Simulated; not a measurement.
**ScCrN3: one candidate structure**

Aim: relax ScCrN3 from this start, cubic perovskite type (Pm-3m, No. 221), and see where it ends.

Method: DFT r2SCAN, scalar-relativistic, plane waves, PAW.

**1. Starting point**

It takes space group Pm-3m (No. 221, cubic). Conventional cell: a = 3.671 Å, b = 3.671 Å, c = 3.671 Å, α = 90.00°, β = 90.00°, γ = 90.00°. Sc (site symmetry m-3m) has 12 N at 2.60 Å in its first shell of neighbours. Cr (site symmetry m-3m) has 6 N at 1.84 Å in its first shell of neighbours. Around N (site symmetry 4/mmm) lie 2 Cr at 1.84 Å and 4 Sc at 2.60 Å.

Structure file:

```cif
data_structure
_symmetry_space_group_name_H-M 'P 1'
_symmetry_Int_Tables_number 1
_cell_length_a 3.6709
_cell_length_b 3.6709
_cell_length_c 3.6709
_cell_angle_alpha 90.000
_cell_angle_beta 90.000
_cell_angle_gamma 90.000
_cell_volume 49.47
loop_
_atom_site_label
_atom_site_type_symbol
_atom_site_fract_x
_atom_site_fract_y
_atom_site_fract_z
_atom_site_occupancy
Sc1 Sc 0.00000 0.00000 0.00000 1
Cr1 Cr 0.50000 0.50000 0.50000 1
N1 N 0.00000 0.50000 0.50000 1
N2 N 0.50000 0.00000 0.50000 1
N3 N 0.50000 0.50000 0.00000 1
```

**2. Probe: one point at the start**

input.yaml

```yaml
crystal:
  lattice:
    - [3.6708894781, 0.0, 0.0]
    - [0.0, 3.6708894781, 0.0]
    - [0.0, 0.0, 3.6708894781]
  atoms:
    - { symbol: Sc, position: [0.0, 0.0, 0.0] }
    - { symbol: Cr, position: [0.5, 0.5, 0.5], spin: 3.0 }
    - { symbol: "N", position: [0.0, 0.5, 0.5] }
    - { symbol: "N", position: [0.5, 0.0, 0.5] }
    - { symbol: "N", position: [0.5, 0.5, 0.0] }
basis:
  ecutwfc: 500
kpoints:
  mp_grid: { grid: [6, 6, 6] }
hamiltonian:
  xc: r2scan
scf:
  occupations: { method: gaussian, width: 0.1 }
  lower_state_search: "off"
output:
  forces: true
  stress: true
  eigenvalues: true
  populations: true
magnetization:
  spin_polarized: true
```

Run with:

```
$ dft run input.yaml --threads 1 --pin off --max-ram 2560MiB --backend cpu --events-out ev --progress --plain --runs-dir out
```

Standard output:

```text
[... 65 lines left out ...]
SCF 1 converged in 26 iterations: F = -6679.459282 eV  dr2 = 1.34e-9
this state was not tested for a lower state beside it, because the mixer in use, unlike msr1, does not test its closes by its own steps (another_mixer; see scf.mixing.algorithm and scf.lower_state_search)
SCF converged after 26 iterations
Magnetization: 0.2202 μB (20.1101 up, 19.8899 down)
Absolute magnetization: 0.4168 μB (∫|ρ↑−ρ↓|, with the PAW one-centre terms)
Spin contamination: 0.0341 ħ² per cell (⟨S²⟩ above its minimum at these occupations)
Per-site moments (μB) at R_I (Å): [(0.02003780353651137, 1.0707307227172282), (0.23923420319414485, 0.757120954858125), (-0.027293724841080395, 0.757120954858125), (-0.02729372484108033, 0.757120954858125), (-0.027293724841080728, 0.757120954858125)]
Free energy (F): -6679.459282 eV
Harris-Foulkes:  -6679.459282 eV  (|F-HF|=6.71e-10)
Internal energy: -6679.443379 eV  (E = F + TS)
E sigma→0 (E₀):  -6679.451330 eV
Entropy (-TS):   -0.015903 eV (-3.181 meV/atom)
Fermi energy:    13.392027 eV
--- Per-component energies (eV) ---
  E_band       = -340.432617
  E_kinetic    = 994.147110
  E_local      = -2762.679028  (includes V_loc(G=0)·N_el)
  E_nonlocal   = 289.696071
  E_hartree    = 1058.281730
  E_xc         = -418.847025
  E_vxc        = -598.827524  (∫ρ·V_xc dr)
  E_paw        = -2546.138265  (= ΣΔE_a)
  E_vpaw       = -416.311106  (= ΣTr[D̂ρ^β])
  E_aug_tail   = 0.000271  (compensation charges beyond the density's cutoff)
  E_vtau       = 36.976389  (kinetic-family band-sum trace: ∫τ·v_τ [+ j·A + Jᵃ·Aᵃ] dr)
  E_ewald      = -3293.304728
  E_core_change = -0.599513  (= ΣΔE_core)
  E_smearing   = -0.015903  (= −TS)
  E_closure    = 0.000000  (closes the sum)
  Σ components = -6679.459282   (vs F -6679.459282, Δ=0.00e0)
--- Forces (eV/Å), atoms counted from 1 ---
  atom   1  Sc    -0.00000000     0.00000000     0.00000000
  atom   2  Cr     0.00000000    -0.00000000     0.00000000
  atom   3  N      0.00000000     0.00000000     0.00000000
  atom   4  N     -0.00000000    -0.00000000     0.00000000
  atom   5  N      0.00000000    -0.00000000     0.00000000
  max |Σ_I F_I| component: 6.65e-29 eV/Å
--- Stress (GPa, compression-positive) ---
        1.349498       0.000000       0.000000
        0.000000       1.349498      -0.000000
        0.000000       0.000000       1.349498
  P = ⅓ Tr σ = 1.3495 GPa (13.495 kbar)
--- Band table (eV; the first three rows and the last of 40) ---
  k-point 0 ↑: bands = ["-62.8598", "-39.1901", "-32.9962", "-32.9962", "-32.9962", "-16.7356", "-16.7356", "-16.7356", "-4.1912", "-1.3461", "-1.3461", "8.5184", "8.5184", "8.5184", "11.5911", "11.5911", "11.5911", "12.1041", "12.1041", "12.1041", "13.5535", "13.5535", "13.5535", "14.0249", "14.0249", "15.6912", "15.6912"]
  k-point 1 ↑: bands = ["-62.8597", "-39.1891", "-32.9998", "-32.9958", "-32.9958", "-16.7570", "-16.7338", "-16.7338", "-3.9687", "-1.3515", "-1.3090", "8.0553", "8.5111", "8.5111", "10.5396", "10.5396", "11.3473", "11.6329", "12.0509", "12.8281", "12.8281", "13.8078", "13.8078", "14.5761", "14.7063", "15.6643", "15.9635"]
  k-point 2 ↑: bands = ["-62.8595", "-39.1871", "-33.0071", "-32.9949", "-32.9949", "-16.7991", "-16.7299", "-16.7299", "-3.4314", "-1.4469", "-1.2325", "7.2574", "8.5713", "8.5713", "9.5179", "9.5179", "10.4132", "10.5468", "11.7203", "12.8701", "12.8701", "14.6475", "14.6475", "14.9303", "15.4328", "15.5558", "16.6641"]
  k-point 19 ↓: bands = ["-62.4441", "-39.1503", "-32.5994", "-32.5994", "-32.5994", "-16.7597", "-16.7597", "-16.7597", "-1.2128", "-1.2128", "-1.2128", "6.4959", "6.5966", "6.5966", "6.5966", "7.1441", "7.1441", "14.1298", "14.1298", "14.1298", "15.2382", "15.2382", "15.2382", "15.9252", "15.9252", "15.9252", "16.1536"]
--- Löwdin populations: 5 sites ---
  site symbol       q [e]    m [muB]
     0     Sc      9.7545     0.0334
     1     Cr     13.1064     0.2958
     2      N      5.6665    -0.0374
     3      N      5.6665    -0.0374
     4      N      5.6665    -0.0374
  spilling = 0.003487 (of n_electrons = 40.000000)
```

Run time: 27 s. Hardware: 1 thread of Arm Neoverse V2, shared host; peak memory 0.44 GiB.

Per atom:

```csv
atom,moment in the atom's sphere (μB),Löwdin electrons
Sc1,0.02,9.75
Cr2,0.24,13.11
N3,-0.03,5.67
N4,-0.03,5.67
N5,-0.03,5.67
```

The probe gives pressure 1.3 GPa, largest force 0.00 eV/Å, gap on this mesh none (metal). By this gap the next run takes a mesh of 10×10×10.

(Continued in part 2 of 2.)
